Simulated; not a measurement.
# NiF2 (CdI2 type): how the settings move a single-point run

Question: which choices in the input matter for NiF2 (CdI2 type)?

Computed with an electronic-structure code (reference: DFT PBE+U, scalar-relativistic, plane waves, PAW, unless a step's input says otherwise).

4 further runs of the same task are left out: 2 that didn't finish, 2 set aside as unsound or not needed. Runs told in other sessions of the task aren't counted.

## (1) The structure to begin with

The structure is trigonal, space group P-3m1 (No. 164). Conventional cell: a = 3.127 Å, b = 3.127 Å, c = 5.120 Å, α = 90.00°, β = 90.00°, γ = 120.00°. Around Ni (site symmetry -3m) lie 6 F at 2.06 Å. F (site symmetry 3m) has 3 Ni at 2.06 Å in its first shell of neighbours.

As a file:

```xyz
3
Lattice="3.1273 0.0000 0.0000 -1.5636 2.7083 0.0000 0.0000 0.0000 5.1195" Properties=species:S:1:pos:R:3 pbc="T T T"
Ni    0.0000    0.0000    0.0000
F     0.0000    1.8055    0.9840
F     1.5636    0.9028    4.1355
```

## (2) Reference

Contents of input.yaml:

```yaml
crystal:
  lattice:
    - [3.1272857765, 0.0, 0.0]
    - [-1.5636428883, 2.7083089273, 0.0]
    - [0.0, 0.0, 5.119520107]
  atoms:
    - { symbol: Ni, position: [0.0, 0.0, 0.0], spin: 1.94 }
    - { symbol: F, position: [0.3333333333, 0.6666666667, 0.1922119687] }
    - { symbol: F, position: [0.6666666667, 0.3333333333, 0.8077880313] }
basis:
  ecutwfc: 420
  ecutrho_ratio: 4
kpoints:
  mp_grid: { grid: [10, 10, 6] }
  band_path:
    path:
      - [[0.0, 0.0, 0.0], [0.5, 0.0, 0.0], [0.33333333, 0.33333333, 0.0], [0.0, 0.0, 0.0], [0.0, 0.0, 0.5], [0.5, 0.0, 0.5], [0.33333333, 0.33333333, 0.5], [0.0, 0.0, 0.5]]
      - [[0.5, 0.0, 0.5], [0.5, 0.0, 0.0]]
      - [[0.33333333, 0.33333333, 0.5], [0.33333333, 0.33333333, 0.0]]
    npoints: 14
hamiltonian:
  xc: pbe
  hubbard: { sites: [{ species: Ni, l: d, u_eff: 6.2 }] }
scf:
  occupations: { method: gaussian, width: 0.05 }
  lower_state_search: "off"
  n_extra_bands: 13
output:
  forces: true
  stress: true
  eigenvalues: true
  populations: true
  hubbard: { sites: [{ species: Ni, l: d }] }
  dos: { projected: true, de: 0.02, nscf_kmesh: { grid: [15, 15, 9] } }
  bader: true
  write_density: true
  write_potential: true
  elf: true
  volumetric_format: npy
magnetization:
  spin_polarized: true
checkpoint:
  read: start.run
  write: ck
  compress: false
  write_wavefunctions: false
  write_every: 100000
```

Launch:

```
dft run input.yaml --threads 2 --pin off --max-ram 2662MiB --backend cpu --events-out ev --progress --plain --runs-dir out
```

The main lines of its log:

```text
[...]
Basis set: ecut = 420 eV, 845 PW (Γ), exchange–correlation on 48×48×72 points (8 copies of the dense FFT grid, shifted against one another)
[...]
Magnetic group: BNS 164.85 (UNI 1315), of the structure as read, at distance tolerance 3.5e-5 Å
k-points: 72 of 600
[...]
SCF iter   1: F=—  HF=-7455.096298 eV  |F-HF|=—  |Δ(HF+E_count)|=         —  Δρ=1.92e-7 (↑1.10e-7 ↓1.92e-7)  dr2=9.86e-12  dr2_m=3.39e-12  M=2.000 μB ∫|m|=2.020 μB  β_m=0.30  ethr=3.16e-8  ⟨swp⟩=3.0  Hψ=30386  notcnv=0
[...]
preconditioner: auto → none  [insulator: Δε(μ)=5.234 eV  Ē_g=23.310 eV  σ=0.050 eV  W_gap=1.00  n_scr=10 (ndim 8)  ℏωp=27.6 eV  f_vac=0.322  D(μ)=0.00/eV (n_scr^D=0)  ε∞_Penn≈2.4]
SCF iter   2: F=-7455.096298 eV  HF=-7455.096298 eV  |F-HF|=0.00e0  |Δ(HF+E_count)|=   3.09e-9  Δρ=1.13e-7 (↑4.91e-8 ↓1.13e-7)  dr2=2.45e-12  dr2_m=1.32e-12  M=2.000 μB ∫|m|=2.020 μB  ethr=1.00e-12  ⟨swp⟩=9.3  Hψ=22359  notcnv=0
[...]
SCF converged after 2 iterations
Magnetization: 2.0000 μB (17.0000 up, 15.0000 down)
[...]
Free energy (F): -7455.096298 eV
[...]
E sigma→0 (E₀):  -7455.096298 eV
Fermi energy:    4.189647 eV
[...]
  P = ⅓ Tr σ = -0.0506 GPa (-0.506 kbar)
[...]
```

Run time: 22 s. Hardware: 2 threads of Arm Neoverse V2, shared host; peak memory 0.58 GiB.

## (3) Variant: starting moments, xc lda, lower_state_search left out

Contents of input.yaml:

```yaml
crystal:
  lattice:
    - [3.127285776475, 2.886742520574e-11, 0.0]
    - [-1.563642888263, 2.708308927307, 0.0]
    - [0.0, 0.0, 5.119520107]
  atoms:
    - { symbol: Ni, position: [0.0, 0.0, 0.0], spin: 2.0 }
    - { symbol: F, position: [0.3333333333333, 0.6666666666667, 0.1922119687] }
    - { symbol: F, position: [0.6666666666667, 0.3333333333333, 0.8077880313] }
basis:
  ecutwfc: 420
  ecutrho_ratio: 4
kpoints:
  mp_grid: { grid: [10, 10, 6] }
hamiltonian:
  xc: lda
  hubbard: { sites: [{ species: Ni, l: d, u_eff: 6.2 }] }
scf:
  occupations: { method: gaussian, width: 0.05 }
output:
  forces: true
  stress: true
magnetization:
  spin_polarized: true
```

Launch:

```
dft run input.yaml --threads 2 --pin off --max-ram 2662MiB --backend cpu --events-out ev --progress --plain --runs-dir out
```

Output:

```text
Warning: RAYON_NUM_THREADS=2 ignored (pool sized by the plan → 2); use --threads N
Ni: projections on atomic orbitals take those of the free atom [Ne] 3s2 3p6 3d8 4s2, of charge +0.00 (hamiltonian.pseudopotentials.projection_atoms); the dataset's partial waves leave at most 1.6e-6 of an orbital's norm unspanned inside its sphere
F: projections on atomic orbitals take those of the free atom [He] 2s2 2p5, of charge +0.00 (hamiltonian.pseudopotentials.projection_atoms); the dataset's partial waves leave at most 1.6e-8 of an orbital's norm unspanned inside its sphere
Engine: dft, aarch64-unknown-linux-gnu
Pseudopotentials: kind: paw
Pseudopotential: Ni, paw, valence charge 18, recommended cutoff 420 eV (normal), Ni.paw
Pseudopotential: F, paw, valence charge 7, recommended cutoff 420 eV (normal), F.paw
Functional definition: SPW92
  exchange = slater_x
  correlation = pw_c
Crystal: 3 atoms, lattice volume = 43.361 Å³
Basis set: ecut = 420 eV, 845 PW (Γ)
Bands: 21, of which v1, the nominal top of the filled ones, is band 16 counted from 1 (15 counted from 0)
Symmetry: 12 space group operations
Space group: P-3m1 (ITA 164), of the structure as read, at distance tolerance 3.5e-5 Å
Magnetic group: BNS 164.85 (UNI 1315), of the structure as read, at distance tolerance 3.5e-5 Å
k-points: 72 of 600
Non-local potential: Ni, projectors of the file, l = 0: 3, l = 1: 2, l = 2: 3, l = 3: 1
Non-local potential: F, projectors of the file, l = 0: 2, l = 1: 2, l = 2: 1
PAW form: soft (Blöchl's): semilocal exchange-correlation on the pseudo side does not see the compensation charge
PAW frozen core: Ni, regenerated for the run's functional, and the local potential with it (the file was generated under x = pbe(κ = 0.804, μ = 0.2195149727645171), c = pbe(β = 0.06672455060314922))
PAW frozen core: F, regenerated for the run's functional, and the local potential with it (the file was generated under x = pbe(κ = 0.804, μ = 0.2195149727645171), c = pbe(β = 0.06672455060314922))
PAW one-centre angular grid: Ni, 590 points (default); XC on 64 Gauss nodes
PAW one-centre angular grid: F, 110 points (default); XC on 64 Gauss nodes
Initial density: superposition of atomic densities (chi_scale 0.1, normalization cell, long waves kept (reshape's long-wave potential 0.44 eV rms))
Starting moments: Σ|m| = 2 μB on 1 of 3 sites
Initial wavefunctions: pseudopotential atomic-orbital guess
Functional: x = slater, c = lda
SCF iter   1: F=—  HF=-7375.555106 eV  |F-HF|=—  |Δ(HF+E_count)|=         —  Δρ=4.00e-1 (↑1.54e-1 ↓4.00e-1)  dr2=1.05e2  dr2_m=7.62e0  M=0.576 μB ∫|m|=0.587 μB  β_m=0.30  ethr=3.10e-3  ⟨swp⟩=5.4  Hψ=13565  notcnv=0
preconditioner: auto → none  [metal: Δε(μ)=0.001 eV  Ē_g=17.144 eV  σ=0.050 eV  W_gap=0.02  n_scr=10 (ndim 8)  ℏωp=27.6 eV  f_vac=0.280  D(μ)=9.50/eV (n_scr^D=184)  sad-step TF]
SCF iter   2: F=—  HF=-7357.418848 eV  |F-HF|=—  |Δ(HF+E_count)|=    1.81e1  Δρ=6.99e-2 (↑4.66e-2 ↓6.99e-2)  dr2=3.83e0  dr2_m=5.84e-1  M=2.000 μB ∫|m|=2.005 μB  β_m=1.00  ethr=3.10e-3  ⟨swp⟩=3.9  Hψ=9570  notcnv=0
SCF iter   3: F=—  HF=-7356.798840 eV  |F-HF|=—  |Δ(HF+E_count)|=   6.20e-1  Δρ=5.81e-2 (↑3.10e-2 ↓5.81e-2)  dr2=6.66e-1  dr2_m=3.19e-1  M=2.000 μB ∫|m|=2.036 μB  β_m=1.00  ethr=3.10e-3  ⟨swp⟩=2.8  Hψ=6537  notcnv=0  defer=104
SCF iter   4: F=—  HF=-7357.263335 eV  |F-HF|=—  |Δ(HF+E_count)|=   4.64e-1  Δρ=1.58e-2 (↑1.30e-2 ↓1.58e-2)  dr2=3.29e-2  dr2_m=3.21e-2  M=2.000 μB ∫|m|=2.031 μB  β_m=1.00  ethr=2.08e-3  ⟨swp⟩=2.8  Hψ=6623  notcnv=0  defer=110
SCF iter   5: F=—  HF=-7357.859421 eV  |F-HF|=—  |Δ(HF+E_count)|=   5.96e-1  Δρ=1.84e-2 (↑7.62e-3 ↓1.84e-2)  dr2=1.20e-1  dr2_m=2.04e-2  M=2.000 μB ∫|m|=2.029 μB  β_m=0.30  ethr=1.03e-4  ⟨swp⟩=2.3  Hψ=5371  notcnv=0  defer=110
Mixer restart at iter 5: flushing history
spin-set hold released at iteration 5 (site moments contracting): the magnetisation degrees of freedom join the quasi-Newton model from the next iteration; the mixer history was flushed
SCF iter   6: F=—  HF=-7358.218940 eV  |F-HF|=—  |Δ(HF+E_count)|=   3.60e-1  Δρ=1.18e-2 (↑6.62e-3 ↓1.18e-2)  dr2=2.52e-2  dr2_m=1.71e-2  M=2.000 μB ∫|m|=2.028 μB  β_m=0.64  ethr=1.03e-4  ⟨swp⟩=2.4  Hψ=5870  notcnv=0  defer=110
SCF iter   7: F=—  HF=-7358.737625 eV  |F-HF|=—  |Δ(HF+E_count)|=   5.19e-1  Δρ=2.40e-2 (↑9.70e-3 ↓2.40e-2)  dr2=3.35e-1  dr2_m=2.18e-2  M=2.000 μB ∫|m|=2.026 μB  β_m=0.49  ethr=7.87e-5  ⟨swp⟩=2.7  Hψ=7050  notcnv=0  defer=110
SCF iter   8: F=—  HF=-7358.660168 eV  |F-HF|=—  |Δ(HF+E_count)|=   7.75e-2  Δρ=3.53e-3 (↑3.53e-3 ↓3.28e-3)  dr2=6.66e-4  dr2_m=4.26e-3  M=2.000 μB ∫|m|=2.022 μB  β_m=0.74  ethr=7.87e-5  ⟨swp⟩=3.0  Hψ=6703  notcnv=0  defer=110
SCF iter   9: F=—  HF=-7358.662898 eV  |F-HF|=—  |Δ(HF+E_count)|=   2.73e-3  Δρ=1.31e-3 (↑5.75e-4 ↓1.31e-3)  dr2=4.73e-4  dr2_m=1.48e-4  M=2.000 μB ∫|m|=2.019 μB  β_m=0.78  ethr=2.08e-6  ⟨swp⟩=2.0  Hψ=6460  notcnv=0  defer=109
SCF iter  10: F=—  HF=-7358.663212 eV  |F-HF|=—  |Δ(HF+E_count)|=   3.14e-4  Δρ=8.87e-4 (↑7.30e-4 ↓8.87e-4)  dr2=3.68e-4  dr2_m=6.21e-5  M=2.000 μB ∫|m|=2.019 μB  β_m=0.77  ethr=1.48e-6  ⟨swp⟩=2.0  Hψ=5333  notcnv=0  defer=109
SCF iter  11: F=—  HF=-7358.663271 eV  |F-HF|=—  |Δ(HF+E_count)|=   5.92e-5  Δρ=6.28e-4 (↑2.34e-4 ↓6.28e-4)  dr2=7.89e-5  dr2_m=3.55e-5  M=2.000 μB ∫|m|=2.019 μB  β_m=0.88  ethr=1.15e-6  ⟨swp⟩=2.0  Hψ=5199  notcnv=0  defer=109
SCF iter  12: F=—  HF=-7358.663468 eV  |F-HF|=—  |Δ(HF+E_count)|=   1.97e-4  Δρ=2.58e-4 (↑8.14e-5 ↓2.58e-4)  dr2=2.03e-5  dr2_m=7.23e-6  M=2.000 μB ∫|m|=2.018 μB  β_m=0.85  ethr=2.46e-7  ⟨swp⟩=2.0  Hψ=5216  notcnv=0  defer=109
SCF iter  13: F=—  HF=-7358.663502 eV  |F-HF|=—  |Δ(HF+E_count)|=   3.35e-5  Δρ=4.54e-5 (↑2.88e-5 ↓4.54e-5)  dr2=8.88e-7  dr2_m=3.08e-7  M=2.000 μB ∫|m|=2.018 μB  β_m=0.81  ethr=6.33e-8  ⟨swp⟩=2.0  Hψ=5214  notcnv=0  defer=109
iter 14 did not close the SCF: its close was put off for a magnetic moment that had not settled (scf_convergence_deferred on its scf_iter line)
SCF iter  14: F=-7358.663503 eV  HF=-7358.663503 eV  |F-HF|=1.43e-8  |Δ(HF+E_count)|=   1.04e-6  Δρ=9.49e-6 (↑9.49e-6 ↓9.24e-6)  dr2=6.77e-9  dr2_m=2.89e-8  M=2.000 μB ∫|m|=2.018 μB  β_m=0.90  ethr=3.13e-10  ⟨swp⟩=2.9  Hψ=12522  notcnv=0
iter 15 met the thresholds in force, and the SCF goes on: an eigenvalue changes by 0.20 meV, over its tolerance of 0.07 meV (output.eigenvalues, Limitations)
SCF iter  15: F=-7358.663503 eV  HF=-7358.663503 eV  |F-HF|=5.24e-9  |Δ(HF+E_count)|=   4.15e-8  Δρ=2.91e-6 (↑2.28e-6 ↓2.91e-6)  dr2=6.03e-9  dr2_m=6.31e-10  M=2.000 μB ∫|m|=2.019 μB  β_m=0.90  ethr=2.12e-11  ⟨swp⟩=2.0  Hψ=10111  notcnv=0
SCF iter  16: F=-7358.663503 eV  HF=-7358.663503 eV  |F-HF|=3.00e-8  |Δ(HF+E_count)|=   6.62e-9  Δρ=5.86e-6 (↑4.13e-6 ↓5.86e-6)  dr2=2.77e-8  dr2_m=3.99e-10  M=2.000 μB ∫|m|=2.019 μB  ethr=1.88e-11  ⟨swp⟩=2.0  Hψ=9800  notcnv=0
SCF 1 converged in 16 iterations: F = -7358.663503 eV  dr2 = 2.77e-8
Symmetry: 4 space group operations
k-points: 172 of 600
Initial density: read from a saved state, or passed on in memory by an earlier SCF of this step, an earlier step, the calling program or the single point that the run made first
Starting moments: Σ|m| = 2 μB on 1 of 3 sites; this step starts from the density that it was given
Initial wavefunctions: those read from a saved state, or passed on in memory by an earlier step or the calling program
iter 1 solved again at ethr=8.63e-11 eV; its pass at ethr=3.13e-6 eV (dr2=2.76e-8 eV) is discarded
SCF iter   1: F=—  HF=-7358.663503 eV  |F-HF|=—  |Δ(HF+E_count)|=         —  Δρ=5.85e-6 (↑4.12e-6 ↓5.85e-6)  dr2=2.76e-8  dr2_m=3.98e-10  M=2.000 μB ∫|m|=2.019 μB  ethr=8.63e-11  ⟨swp⟩=1.0  Hψ=39354  notcnv=0
preconditioner: auto → none  [insulator: Δε(μ)=4.578 eV  Ē_g=15.936 eV  σ=0.050 eV  W_gap=1.00  n_scr=10 (ndim 8)  ℏωp=27.6 eV  f_vac=0.318  D(μ)=0.00/eV (n_scr^D=0)  ε∞_Penn≈4.0]
an SCF along what the orbitals of the run's state read of its open shells (or to have them read: on a GPU, or by another smearing), with 8 of the crystal's symmetry operations given up (172 k-points in place of 72), reached no lower state that the run goes on to. This is no proof of a minimum
SCF converged after 16 iterations
an eigenvalue changed by more than its tolerance at an iteration that met the thresholds in force, so the SCF went on 1 time: the last check found none over its tolerance
Magnetization: 2.0000 μB (17.0000 up, 15.0000 down)
Absolute magnetization: 2.0167 μB (∫|ρ↑−ρ↓|, with the PAW one-centre terms)
Spin contamination: 0.0014 ħ² per cell (⟨S²⟩ above its minimum at these occupations)
Per-site moments (μB) at R_I (Å): [(1.7364866884793155, 0.8482160709052078), (0.09564487381415542, 0.8482160709052078), (0.09564487381415525, 0.8482160709052078)]
Free energy (F): -7358.663503 eV
Harris-Foulkes:  -7358.663503 eV  (|F-HF|=3.00e-8)
Internal energy: -7358.663503 eV  (E = F + TS)
E sigma→0 (E₀):  -7358.663503 eV
Fermi energy:    3.481837 eV
--- Per-component energies (eV) ---
  E_band       = -663.593380
  E_kinetic    = 680.569815
  E_local      = -7157.220532  (includes V_loc(G=0)·N_el)
  E_nonlocal   = 795.748783
  E_hartree    = 3002.496070
  E_xc         = -235.282415
  E_vxc        = -304.496214  (∫ρ·V_xc dr)
  E_hubbard    = 0.641840  (on-site DFT+U / exact-exchange correction)
  E_vhub       = -24.170966  (the Hubbard potential's part of the band-sum identity)
  E_paw        = -1938.408002  (= ΣΔE_a)
  E_vpaw       = -659.013627  (= ΣTr[D̂ρ^β])
  E_aug_tail   = 0.004854  (compensation charges beyond the density's cutoff)
  E_ewald      = -2507.874540
  E_core_change = 0.660624  (= ΣΔE_core)
  E_smearing   = -0.000000  (= −TS)
  E_closure    = 0.000000  (closes the sum)
  Σ components = -7358.663503   (vs F -7358.663503, Δ=0.00e0)
--- Forces (eV/Å), atoms counted from 1 ---
  atom   1  Ni     0.00000000     0.00000000     0.00000000
  atom   2  F      0.00000000     0.00000000    -0.72011774
  atom   3  F     -0.00000000     0.00000000     0.72011774
  max |Σ_I F_I| component: 1.11e-16 eV/Å
--- Stress (GPa, compression-positive) ---
      -10.502569      -0.000000       0.000000
       -0.000000     -10.502569      -0.000000
        0.000000      -0.000000      -5.984626
  P = ⅓ Tr σ = -8.9966 GPa (-89.966 kbar)
Occupation matrices written to <dir>
```

It took 14 s on 2 threads of Arm Neoverse V2, shared host; peak memory 0.73 GiB.

After a change of functional the difference of the totals has no physical meaning; the pressure goes from -0.1 to -9.0 GPa, the gap on the mesh goes from 5.23 to 4.58 eV and the largest force goes from 0.00 to 0.72 eV/Å. The spin start and search for lower states changed too.

(Part 1 of 2 ends here.)
